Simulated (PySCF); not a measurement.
**C₂H₆BNO: NMR shifts at several levels of theory**

Aim: compute the NMR shifts of C₂H₆BNO (`CC#[N+][BH2-]O`) at several levels, and see how far they spread and what each costs.

Programs: PySCF 2.14.0, with density-fitted response routines of our own. Each step states its level of theory. These are calculated values for one molecule in the gas phase, unless marked as measured. Atoms count from 0, in the outputs and in this text.

## Step 1: The starting structure

11 atoms, charge 0, multiplicity 1; geometry from: PBE0-D3(BJ)/def2-SVP.

Bonds of the start (Å): C0–C1 1.45, C1–N2 1.15, N2–B3 1.65, B3–O4 1.42, C0–H5 1.10, C0–H6 1.10, C0–H7 1.10, B3–H8 1.23, B3–H9 1.23, O4–H10 0.96.

## Step 2: Nuclear shieldings: HF/pcSseg-2

The job: settings as JSON, then the geometry in Å.

```
{"job": {"kind": "nmr", "xc": "HF", "basis": "pcSseg-2", "pop": false}, "charge": 0, "multiplicity": 1}
C     -2.276928     0.273518     0.342866
C     -0.890304    -0.000789     0.031866
N      0.209421    -0.217536    -0.226537
B      1.793815    -0.467759    -0.633662
O      2.486992     0.755807    -0.465459
H     -2.929270    -0.277480    -0.349814
H     -2.473243     1.350170     0.236625
H     -2.504344    -0.033888     1.373607
H      1.657104    -0.806384    -1.805412
H      2.079211    -1.403662     0.115850
H      2.885501     0.803595     0.405421
```

Level: GIAO HF/pcSseg-2 NMR shielding, non-relativistic, gas phase.

On the command line:

```sh
OMP_NUM_THREADS=1 python probes_run.py task.json out
```

One launch serves the whole session: the jobs run in the order shown.

Output:

```text
final grid: 88056 points
cycle   1  E = -233.1821893371  dE =  7.382e-01  |g| = 7.103e-01  |ddm| = 2.233e+00
cycle   2  E = -233.2739611522  dE = -9.177e-02  |g| = 4.959e-01  |ddm| = 6.568e-01
cycle   3  E = -233.3199811182  dE = -4.602e-02  |g| = 8.876e-02  |ddm| = 3.197e-01
cycle   4  E = -233.3222408513  dE = -2.260e-03  |g| = 4.558e-02  |ddm| = 9.566e-02
cycle   5  E = -233.3226916250  dE = -4.508e-04  |g| = 8.805e-03  |ddm| = 3.407e-02
cycle   6  E = -233.3227183064  dE = -2.668e-05  |g| = 3.263e-03  |ddm| = 9.219e-03
cycle   7  E = -233.3227218989  dE = -3.592e-06  |g| = 7.403e-04  |ddm| = 4.005e-03
cycle   8  E = -233.3227220883  dE = -1.894e-07  |g| = 1.590e-04  |ddm| = 1.057e-03
cycle   9  E = -233.3227220978  dE = -9.482e-09  |g| = 2.548e-05  |ddm| = 2.381e-04
cycle  10  E = -233.3227220983  dE = -4.661e-10  |g| = 9.601e-06  |ddm| = 4.985e-05
converged SCF energy = -233.3227220983

GIAO shielding tensors (ppm)
atom      isotropic    diamagn.    paramagn.     s11        s22        s33       span
  0 C      190.451     236.557     -46.106    184.650    185.443    201.259     16.609
  1 C       67.856     274.783    -206.927    -32.437    -27.953    263.957    296.394
  2 N       17.072     349.940    -332.868   -149.048   -141.848    342.111    491.159
  3 B      117.530     179.866     -62.337    105.864    116.134    130.591     24.727
  4 O      310.377     386.594     -76.217    282.146    307.823    341.163     59.017
  5 H       29.485      26.896       2.589     24.656     27.137     36.662     12.007
  6 H       29.423      27.693       1.730     24.625     27.271     36.372     11.747
  7 H       29.542      27.679       1.863     24.695     27.197     36.733     12.038
  8 H       28.806      28.169       0.637     25.596     29.594     31.228      5.632
  9 H       28.830      29.080      -0.251     25.740     29.571     31.178      5.438
 10 H       30.999      31.490      -0.491     22.960     26.415     43.621     20.660
```

Wall time 22 s (1 thread of Intel Xeon Platinum 8259CL at 2.50GHz, shared host); peak memory 1.2 GiB.

Shifts follow as δ = σ(reference) − σ, with reference shieldings (ppm) from runs at the same level and on the same kind of geometry: 1H TMS 31.68, 13C TMS 191.5, 15N NH3 260.7, 17O H2O 326.3, 11B BF3·OEt2 114.5. The references are single molecules in the gas phase, so shifts against H2O, NH3, PH3, H3PO4 or CFCl3 are not on the usual liquid scales and can be off by tens of ppm. Atoms listed in one row are averaged.

| atoms | environment | σ (ppm) | δ (ppm) |
| --- | --- | --- | --- |
| C1 | nitrilium-type carbon | 67.9 | 123.6 |
| C0 | methyl carbon α to a nitrile | 190.5 | 1.0 |
| H8, H9 | hydrogen on a boron bonded to N, O | 28.82 | 2.86 |
| H5, H6, H7 | hydrogen on a methyl carbon α to a nitrile | 29.48 | 2.20 |
| H10 | hydrogen on an oxygen bonded to B | 31.00 | 0.68 |
| N2 | donor nitrogen of a Lewis adduct | 17.1 | 243.7 |
| B3 | boron bonded to N, O, 2 H | 117.5 | -3.0 |
| O4 | oxygen bonded to B, H | 310.4 | 16.0 |

## Step 3: NMR shieldings: LDA/pcSseg-2

Settings changed since step 2:

```diff
@@ -1,2 +1,2 @@
-{"job": {"kind": "nmr", "xc": "HF", "basis": "pcSseg-2", "pop": false}, "charge": 0, "multiplicity": 1}
+{"job": {"kind": "nmr", "xc": "LDA", "basis": "pcSseg-2", "pop": false}, "charge": 0, "multiplicity": 1}
 C     -2.276928     0.273518     0.342866
```

Level: GIAO LDA/pcSseg-2 NMR shielding, non-relativistic, gas phase.

Output:

```text
coarse grid: 9128 points
cycle   1  E = -232.5615477339  dE =  4.394e-01  |g| = 9.325e-01  |ddm| = 2.622e+00
cycle   2  E = -227.1518929511  dE =  5.410e+00  |g| = 3.725e+00  |ddm| = 6.039e+00
cycle   3  E = -232.6392700435  dE = -5.487e+00  |g| = 6.448e-01  |ddm| = 5.963e+00
cycle   4  E = -232.6987631735  dE = -5.949e-02  |g| = 4.775e-01  |ddm| = 6.633e-01
cycle   5  E = -232.7255641457  dE = -2.680e-02  |g| = 3.015e-01  |ddm| = 3.201e-01
cycle   6  E = -232.7456631201  dE = -2.010e-02  |g| = 3.884e-02  |ddm| = 1.650e-01
cycle   7  E = -232.7459758356  dE = -3.127e-04  |g| = 1.333e-02  |ddm| = 4.413e-02
cycle   8  E = -232.7460288384  dE = -5.300e-05  |g| = 4.184e-03  |ddm| = 1.541e-02
cycle   9  E = -232.7460322031  dE = -3.365e-06  |g| = 1.017e-03  |ddm| = 3.216e-03
final grid: 88056 points
cycle  10  E = -232.7453483968  dE = -9.299e-05  |g| = 8.225e-03  |ddm| = 4.667e-02
cycle  11  E = -232.7453009725  dE =  4.742e-05  |g| = 1.820e-02  |ddm| = 1.445e-02
cycle  12  E = -232.7453574939  dE = -5.652e-05  |g| = 3.128e-03  |ddm| = 1.086e-02
cycle  13  E = -232.7453593592  dE = -1.865e-06  |g| = 1.098e-03  |ddm| = 1.808e-03
cycle  14  E = -232.7453595851  dE = -2.259e-07  |g| = 2.485e-04  |ddm| = 7.483e-04
cycle  15  E = -232.7453596015  dE = -1.638e-08  |g| = 3.087e-05  |ddm| = 1.881e-04
cycle  16  E = -232.7453596017  dE = -2.033e-10  |g| = 8.998e-06  |ddm| = 3.048e-05
converged SCF energy = -232.7453596017

GIAO shielding tensors (ppm)
atom      isotropic    diamagn.    paramagn.     s11        s22        s33       span
  0 C      181.523     241.514     -59.992    171.847    173.518    199.203     27.356
  1 C       56.828     268.942    -212.113    -31.062    -28.371    229.918    260.980
  2 N        1.676     343.828    -342.152   -165.758   -150.625    321.411    487.170
  3 B      100.407     186.311     -85.904     82.463     99.760    118.998     36.535
  4 O      295.665     386.398     -90.733    260.876    279.069    347.049     86.173
  5 H       28.676      27.145       1.531     24.065     26.575     35.388     11.324
  6 H       28.623      27.588       1.034     24.050     26.734     35.085     11.035
  7 H       28.747      27.655       1.093     24.026     26.625     35.591     11.565
  8 H       26.978      27.762      -0.784     23.856     28.311     28.767      4.911
  9 H       26.890      28.836      -1.947     23.810     27.817     29.042      5.233
 10 H       30.308      31.240      -0.932     22.861     26.514     41.548     18.686
```

Wall time 58 s (1 thread of Intel Xeon Platinum 8259CL at 2.50GHz, shared host); peak memory 0.82 GiB.

In short: δ C1 123.5, C0 -1.2, N2 265.0, B3 -9.4, H8 3.84, H5 2.09 ppm (means over like atoms).

## Step 4: Nuclear shieldings: PBE/pcSseg-2

Settings changed since step 3:

```diff
@@ -1,2 +1,2 @@
-{"job": {"kind": "nmr", "xc": "LDA", "basis": "pcSseg-2", "pop": false}, "charge": 0, "multiplicity": 1}
+{"job": {"kind": "nmr", "xc": "PBE", "basis": "pcSseg-2", "pop": false}, "charge": 0, "multiplicity": 1}
 C     -2.276928     0.273518     0.342866
```

Level: GIAO PBE/pcSseg-2 NMR shielding, non-relativistic, gas phase.

Output:

```text
coarse grid: 9128 points
cycle   1  E = -234.2797061723  dE =  4.484e-01  |g| = 9.126e-01  |ddm| = 2.198e+00
cycle   2  E = -228.9996358655  dE =  5.280e+00  |g| = 3.652e+00  |ddm| = 1.398e+01
cycle   3  E = -234.4051336883  dE = -5.405e+00  |g| = 4.236e-01  |ddm| = 1.392e+01
cycle   4  E = -234.4413290866  dE = -3.620e-02  |g| = 2.622e-01  |ddm| = 5.282e-01
cycle   5  E = -234.4502010884  dE = -8.872e-03  |g| = 1.759e-01  |ddm| = 1.995e-01
cycle   6  E = -234.4565277866  dE = -6.327e-03  |g| = 4.694e-02  |ddm| = 9.211e-02
cycle   7  E = -234.4569953352  dE = -4.675e-04  |g| = 9.390e-03  |ddm| = 3.682e-02
cycle   8  E = -234.4570193390  dE = -2.400e-05  |g| = 2.363e-03  |ddm| = 1.013e-02
cycle   9  E = -234.4570206190  dE = -1.280e-06  |g| = 5.651e-04  |ddm| = 2.319e-03
final grid: 88056 points
cycle  10  E = -234.4622743913  dE = -1.266e-04  |g| = 8.214e-03  |ddm| = 5.900e-02
cycle  11  E = -234.4622534565  dE =  2.093e-05  |g| = 1.235e-02  |ddm| = 1.369e-02
cycle  12  E = -234.4622876403  dE = -3.418e-05  |g| = 3.971e-03  |ddm| = 8.752e-03
cycle  13  E = -234.4622908140  dE = -3.174e-06  |g| = 9.944e-04  |ddm| = 2.379e-03
cycle  14  E = -234.4622909683  dE = -1.543e-07  |g| = 4.786e-04  |ddm| = 7.223e-04
cycle  15  E = -234.4622910110  dE = -4.270e-08  |g| = 6.977e-05  |ddm| = 3.046e-04
cycle  16  E = -234.4622910122  dE = -1.135e-09  |g| = 1.745e-05  |ddm| = 7.169e-05
cycle  17  E = -234.4622910123  dE = -7.810e-11  |g| = 2.395e-06  |ddm| = 1.670e-05
converged SCF energy = -234.4622910123

GIAO shielding tensors (ppm)
atom      isotropic    diamagn.    paramagn.     s11        s22        s33       span
  0 C      178.644     242.183     -63.539    169.495    170.964    195.472     25.976
  1 C       61.747     268.190    -206.443    -27.010    -23.646    235.897    262.907
  2 N        6.915     341.385    -334.471   -156.660   -144.088    321.492    478.152
  3 B      101.555     186.391     -84.836     84.287    101.049    119.328     35.042
  4 O      289.863     386.067     -96.204    261.948    273.837    333.803     71.854
  5 H       29.058      27.581       1.477     24.584     27.075     35.516     10.933
  6 H       29.013      28.214       0.800     24.571     27.231     35.239     10.668
  7 H       29.126      28.229       0.898     24.559     27.118     35.702     11.143
  8 H       27.549      28.165      -0.616     24.457     28.833     29.356      4.899
  9 H       27.444      29.265      -1.821     24.387     28.391     29.554      5.167
 10 H       30.895      31.610      -0.715     23.739     27.164     41.781     18.042
```

It took 66 s on 1 thread of Intel Xeon Platinum 8259CL at 2.50GHz, shared host; peak memory 1 GiB.

Key values: δ C1 117.6, C0 0.7, N2 254.1, B3 -8.9, H8 3.68, H5 2.11 ppm (means over like atoms).

## Step 5: Shielding tensors: BLYP/pcSseg-2

Settings changed since step 4:

```diff
@@ -1,2 +1,2 @@
-{"job": {"kind": "nmr", "xc": "PBE", "basis": "pcSseg-2", "pop": false}, "charge": 0, "multiplicity": 1}
+{"job": {"kind": "nmr", "xc": "BLYP", "basis": "pcSseg-2", "pop": false}, "charge": 0, "multiplicity": 1}
 C     -2.276928     0.273518     0.342866
```

With the program's defaults for keys left out, this is: GIAO BLYP/pcSseg-2 NMR shielding, non-relativistic, gas phase.

Output:

```text
coarse grid: 9128 points
cycle   1  E = -234.4788529394  dE =  4.565e-01  |g| = 9.755e-01  |ddm| = 2.162e+00
cycle   2  E = -228.7826540697  dE =  5.696e+00  |g| = 3.654e+00  |ddm| = 1.475e+01
cycle   3  E = -234.6085768987  dE = -5.826e+00  |g| = 4.690e-01  |ddm| = 1.470e+01
cycle   4  E = -234.6591367652  dE = -5.056e-02  |g| = 2.596e-01  |ddm| = 5.720e-01
cycle   5  E = -234.6693244575  dE = -1.019e-02  |g| = 1.609e-01  |ddm| = 2.171e-01
cycle   6  E = -234.6737929029  dE = -4.468e-03  |g| = 7.512e-02  |ddm| = 9.978e-02
cycle   7  E = -234.6749500295  dE = -1.157e-03  |g| = 1.114e-02  |ddm| = 4.879e-02
cycle   8  E = -234.6749831608  dE = -3.313e-05  |g| = 2.493e-03  |ddm| = 1.184e-02
cycle   9  E = -234.6749846902  dE = -1.529e-06  |g| = 6.735e-04  |ddm| = 2.637e-03
final grid: 88056 points
cycle  10  E = -234.6852663860  dE = -1.127e-04  |g| = 7.249e-03  |ddm| = 5.618e-02
cycle  11  E = -234.6852412376  dE =  2.515e-05  |g| = 1.305e-02  |ddm| = 1.164e-02
cycle  12  E = -234.6852733061  dE = -3.207e-05  |g| = 4.482e-03  |ddm| = 8.463e-03
cycle  13  E = -234.6852773053  dE = -3.999e-06  |g| = 9.690e-04  |ddm| = 2.318e-03
cycle  14  E = -234.6852774280  dE = -1.226e-07  |g| = 5.268e-04  |ddm| = 8.667e-04
cycle  15  E = -234.6852774864  dE = -5.843e-08  |g| = 4.462e-05  |ddm| = 3.429e-04
cycle  16  E = -234.6852774868  dE = -3.874e-10  |g| = 1.321e-05  |ddm| = 4.318e-05
converged SCF energy = -234.6852774868

GIAO shielding tensors (ppm)
atom      isotropic    diamagn.    paramagn.     s11        s22        s33       span
  0 C      174.613     238.498     -63.884    165.707    167.093    191.040     25.333
  1 C       58.975     266.520    -207.546    -31.565    -27.855    236.343    267.908
  2 N        3.579     339.367    -335.788   -161.137   -149.272    321.147    482.285
  3 B       99.239     184.245     -85.006     82.668     98.286    116.764     34.096
  4 O      285.920     385.506     -99.587    260.085    271.533    326.140     66.055
  5 H       29.221      27.753       1.468     24.854     27.340     35.470     10.616
  6 H       29.176      28.222       0.954     24.843     27.493     35.193     10.350
  7 H       29.286      28.266       1.020     24.837     27.381     35.640     10.803
  8 H       27.840      28.418      -0.578     24.767     29.132     29.620      4.853
  9 H       27.737      29.470      -1.733     24.704     28.707     29.801      5.097
 10 H       31.099      31.864      -0.765     24.097     27.441     41.761     17.664
```

Run time: 68 s. Hardware: 1 thread of Intel Xeon Platinum 8259CL at 2.50GHz, shared host; peak memory 0.76 GiB.

Key values: δ C1 116.0, C0 0.4, N2 254.0, B3 -8.1, H8 3.59, H5 2.15 ppm (means over like atoms).

## Step 6: Shielding tensors: BP86/pcSseg-2

Settings changed since step 5:

```diff
@@ -1,2 +1,2 @@
-{"job": {"kind": "nmr", "xc": "BLYP", "basis": "pcSseg-2", "pop": false}, "charge": 0, "multiplicity": 1}
+{"job": {"kind": "nmr", "xc": "BP86", "basis": "pcSseg-2", "pop": false}, "charge": 0, "multiplicity": 1}
 C     -2.276928     0.273518     0.342866
```

Level: GIAO BP86/pcSseg-2 NMR shielding, non-relativistic, gas phase.

Output:

```text
coarse grid: 9128 points
cycle   1  E = -234.5706072061  dE =  4.513e-01  |g| = 9.211e-01  |ddm| = 2.176e+00
cycle   2  E = -229.2831940201  dE =  5.287e+00  |g| = 3.710e+00  |ddm| = 5.585e+00
cycle   3  E = -234.6443421412  dE = -5.361e+00  |g| = 6.481e-01  |ddm| = 5.504e+00
cycle   4  E = -234.6958845030  dE = -5.154e-02  |g| = 5.060e-01  |ddm| = 6.541e-01
cycle   5  E = -234.7333095001  dE = -3.742e-02  |g| = 2.650e-01  |ddm| = 3.215e-01
cycle   6  E = -234.7490730962  dE = -1.576e-02  |g| = 3.562e-02  |ddm| = 1.543e-01
cycle   7  E = -234.7493415663  dE = -2.685e-04  |g| = 1.179e-02  |ddm| = 4.021e-02
cycle   8  E = -234.7493819066  dE = -4.034e-05  |g| = 3.670e-03  |ddm| = 1.357e-02
cycle   9  E = -234.7493845625  dE = -2.656e-06  |g| = 9.056e-04  |ddm| = 2.870e-03
final grid: 88056 points
cycle  10  E = -234.7557578994  dE = -1.148e-04  |g| = 4.686e-03  |ddm| = 5.969e-02
cycle  11  E = -234.7557488291  dE =  9.070e-06  |g| = 7.932e-03  |ddm| = 7.612e-03
cycle  12  E = -234.7557600943  dE = -1.127e-05  |g| = 3.347e-03  |ddm| = 5.291e-03
cycle  13  E = -234.7557624690  dE = -2.375e-06  |g| = 7.487e-04  |ddm| = 1.854e-03
cycle  14  E = -234.7557625519  dE = -8.285e-08  |g| = 3.592e-04  |ddm| = 6.103e-04
cycle  15  E = -234.7557625511  dE =  7.529e-10  |g| = 5.074e-05  |ddm| = 2.350e-04
cycle  16  E = -234.7557625778  dE = -2.670e-08  |g| = 1.695e-05  |ddm| = 4.583e-05
cycle  17  E = -234.7557625779  dE = -7.367e-11  |g| = 1.598e-06  |ddm| = 1.598e-05
converged SCF energy = -234.7557625779

GIAO shielding tensors (ppm)
atom      isotropic    diamagn.    paramagn.     s11        s22        s33       span
  0 C      178.011     241.335     -63.324    168.958    170.439    194.636     25.678
  1 C       61.950     268.367    -206.417    -27.031    -23.620    236.500    263.531
  2 N        7.875     340.591    -332.716   -155.473   -142.585    321.683    477.156
  3 B      101.982     186.016     -84.033     84.857    101.398    119.692     34.835
  4 O      290.898     385.640     -94.742    262.413    276.268    334.012     71.599
  5 H       29.104      27.472       1.632     24.648     27.135     35.529     10.881
  6 H       29.059      28.073       0.987     24.635     27.290     35.252     10.617
  7 H       29.172      28.098       1.073     24.622     27.180     35.713     11.090
  8 H       27.632      28.300      -0.668     24.540     28.901     29.454      4.914
  9 H       27.528      29.392      -1.864     24.472     28.477     29.635      5.163
 10 H       30.991      31.647      -0.656     23.817     27.257     41.899     18.082
```

Wall time 52 s (1 thread of Intel Xeon Platinum 8259CL at 2.50GHz, shared host); peak memory 1 GiB.

Key values: δ C1 117.2, C0 1.2, N2 251.4, B3 -8.6, H8 3.65, H5 2.12 ppm (means over like atoms).

## Step 7: Shielding tensors: OPBE/pcSseg-2

Settings changed since step 6:

```diff
@@ -1,2 +1,2 @@
-{"job": {"kind": "nmr", "xc": "BP86", "basis": "pcSseg-2", "pop": false}, "charge": 0, "multiplicity": 1}
+{"job": {"kind": "nmr", "xc": "OPBE", "basis": "pcSseg-2", "pop": false}, "charge": 0, "multiplicity": 1}
 C     -2.276928     0.273518     0.342866
```

With the program's defaults for keys left out, this is: GIAO OPBE/pcSseg-2 NMR shielding, non-relativistic, gas phase.

Output:

```text
coarse grid: 9128 points
cycle   1  E = -234.4718604762  dE =  4.323e-01  |g| = 8.542e-01  |ddm| = 2.234e+00
cycle   2  E = -229.6155653646  dE =  4.856e+00  |g| = 3.573e+00  |ddm| = 1.723e+01
cycle   3  E = -234.5965925451  dE = -4.981e+00  |g| = 3.635e-01  |ddm| = 1.718e+01
cycle   4  E = -234.6193890492  dE = -2.280e-02  |g| = 2.498e-01  |ddm| = 4.614e-01
cycle   5  E = -234.6269235702  dE = -7.535e-03  |g| = 1.717e-01  |ddm| = 1.847e-01
cycle   6  E = -234.6332846039  dE = -6.361e-03  |g| = 3.206e-02  |ddm| = 8.347e-02
cycle   7  E = -234.6335196736  dE = -2.351e-04  |g| = 7.309e-03  |ddm| = 2.893e-02
cycle   8  E = -234.6335332170  dE = -1.354e-05  |g| = 1.879e-03  |ddm| = 7.784e-03
cycle   9  E = -234.6335340635  dE = -8.466e-07  |g| = 5.664e-04  |ddm| = 2.002e-03
final grid: 88056 points
cycle  10  E = -234.6307468187  dE = -2.594e-04  |g| = 1.649e-02  |ddm| = 1.100e-01
cycle  11  E = -234.6306288864  dE =  1.179e-04  |g| = 2.990e-02  |ddm| = 2.952e-02
cycle  12  E = -234.6307947900  dE = -1.659e-04  |g| = 6.232e-03  |ddm| = 1.983e-02
cycle  13  E = -234.6308030104  dE = -8.220e-06  |g| = 2.310e-03  |ddm| = 4.425e-03
cycle  14  E = -234.6308040998  dE = -1.089e-06  |g| = 4.038e-04  |ddm| = 1.416e-03
cycle  15  E = -234.6308041316  dE = -3.177e-08  |g| = 1.046e-04  |ddm| = 2.937e-04
cycle  16  E = -234.6308041344  dE = -2.764e-09  |g| = 3.347e-05  |ddm| = 1.109e-04
cycle  17  E = -234.6308041346  dE = -2.837e-10  |g| = 4.332e-06  |ddm| = 3.087e-05
converged SCF energy = -234.6308041346

GIAO shielding tensors (ppm)
atom      isotropic    diamagn.    paramagn.     s11        s22        s33       span
  0 C      181.744     249.018     -67.274    172.654    174.049    198.530     25.876
  1 C       69.558     271.705    -202.148    -16.957    -14.158    239.788    256.744
  2 N       17.449     345.668    -328.219   -140.998   -128.451    321.796    462.794
  3 B      105.989     189.069     -83.081     89.021    105.770    123.174     34.153
  4 O      293.706     387.487     -93.780    269.049    277.420    334.650     65.601
  5 H       29.071      27.755       1.316     24.560     27.028     35.626     11.066
  6 H       29.030      28.821       0.208     24.545     27.184     35.360     10.815
  7 H       29.139      28.745       0.394     24.533     27.070     35.814     11.282
  8 H       27.613      28.020      -0.407     24.535     28.826     29.476      4.941
  9 H       27.509      29.280      -1.771     24.452     28.442     29.633      5.181
 10 H       30.907      31.368      -0.461     23.678     27.043     42.000     18.322
```

It took 51 s on 1 thread of Intel Xeon Platinum 8259CL at 2.50GHz, shared host; peak memory 1 GiB.

Key values: δ C1 114.9, C0 2.7, N2 245.4, B3 -8.3, H8 3.64, H5 2.12 ppm (means over like atoms).

[end of part 1 of 2]
